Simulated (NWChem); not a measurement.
# Ionisation of 1-butanol (C4H10O)

```
C
H 1 1.1044
H 1 1.1044 2 106.11
C 1 1.5212 2 108.20 3 -115.93
H 4 1.1109 1 109.39 2 -64.55
H 4 1.1109 5 106.53 1 118.15
O 4 1.4136 5 111.48 6 121.83
H 7 0.9649 4 108.53 5 -59.46
C 1 1.5302 2 110.17 3 119.25
H 9 1.1055 1 109.37 2 63.94
H 9 1.1055 10 105.75 1 -117.68
C 9 1.5292 10 109.37 11 -117.67
H 12 1.1017 9 111.58 10 57.69
H 12 1.1028 13 107.60 9 -122.33
H 12 1.1028 13 107.60 14 -115.34
```
Charge 0, spin multiplicity 1.

The numbers come from NWChem runs, not from measurements. The geometry was optimised at B3LYP/def2-SVP, held to Cs symmetry and with no frequency check, so it may be a saddle point. It is one conformer; others weren't searched.

Basis set: def2-SVP. −ε marks an orbital energy of the parent.

B3LYP has NWChem's definition, with VWN1-RPA local correlation.

For the first vertical ionisation energy, −ε(HOMO) of HF gives 11.88 eV and −ε(HOMO) of PBE gives 5.73 eV. What do −ε(HOMO) of B3LYP, −ε(HOMO) of BP86, −ε(HOMO) of r2SCAN give?

−ε(HOMO) of B3LYP: 7.23 eV; −ε(HOMO) of BP86: 5.85 eV; −ε(HOMO) of r2SCAN: 6.17 eV.
